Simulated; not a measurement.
# C2H7FSi2: the cost of one run

Method: RKS PBE0/STO-3G.

1 further run of the same task is left out (it didn't finish).

**1. The starting structure**

Bond lengths: F1–C2 1.382 Å, C2–Si3 1.909 Å, Si3–C4 1.853 Å, C2–Si5 1.926 Å, C4–Si5 1.861 Å, C2–H6 1.092 Å, Si3–H7 1.542 Å, Si3–H8 1.442 Å, C4–H9 1.024 Å, C4–H10 1.165 Å, Si5–H11 1.464 Å, Si5–H12 1.478 Å. Angles (14 of 24 angles, heavy atoms first): F1–C2–Si3 113.3°, F1–C2–Si5 115.3°, Si3–C2–Si5 84.3°, C2–Si3–C4 88.7°, Si3–C4–Si5 87.7°, C2–Si5–C4 87.9°, F1–C2–H6 114.8°, Si3–C2–H6 113.0°, Si5–C2–H6 112.6°, C2–Si3–H7 112.8°, C2–Si3–H8 114.9°, C4–Si3–H7 110.4°, C4–Si3–H8 117.4°, Si3–C4–H9 118.5°.

Coordinates:

```xyz
12

F     1.0610    0.9604    2.0204
C     0.0076    0.5513    1.2244
Si    0.2647   -1.1803    0.4640
C    -0.4755   -0.5499   -1.1134
Si    0.0771    1.1528   -0.6043
H    -0.9803    0.6792    1.6714
H     1.7529   -1.5266    0.2588
H    -0.4263   -2.2486    1.1419
H    -0.1300   -0.9280   -2.0001
H    -1.6347   -0.6559   -1.0718
H     1.4341    1.4406   -1.0736
H    -0.8736    2.2498   -0.8835
```

**2. Preparing the start**

The input, input.yaml:

```yaml
crystal:
  periodic: [false, false, false]
  atoms:
    - { symbol: F, position_ang: [1.061, 0.9604, 2.0204] }
    - { symbol: C, position_ang: [0.0076, 0.5513, 1.2244] }
    - { symbol: Si, position_ang: [0.2647, -1.1803, 0.464] }
    - { symbol: C, position_ang: [-0.4755, -0.5499, -1.1134] }
    - { symbol: Si, position_ang: [0.0771, 1.1528, -0.6043] }
    - { symbol: H, position_ang: [-0.9803, 0.6792, 1.6714] }
    - { symbol: H, position_ang: [1.7529, -1.5266, 0.2588] }
    - { symbol: H, position_ang: [-0.4263, -2.2486, 1.1419] }
    - { symbol: H, position_ang: [-0.13, -0.928, -2.0001] }
    - { symbol: H, position_ang: [-1.6347, -0.6559, -1.0718] }
    - { symbol: H, position_ang: [1.4341, 1.4406, -1.0736] }
    - { symbol: H, position_ang: [-0.8736, 2.2498, -0.8835] }
basis:
  gaussian: { orbitals: STO-3G }
hamiltonian:
  xc: pbe0
relax:
  f_tol: 0.02
  max_steps: 40
scf:
  lower_state_search: "off"
```

Command:

```bash
> dft run input.yaml --threads 1 --pin off --max-ram 2048MiB --backend cpu --events-out ev --progress --plain --runs-dir out
```

What time and memory should one allow on 1 thread of Intel Xeon Platinum 8488C (Sapphire Rapids), shared host?

About 14 s, with a peak of 0.13 GiB.
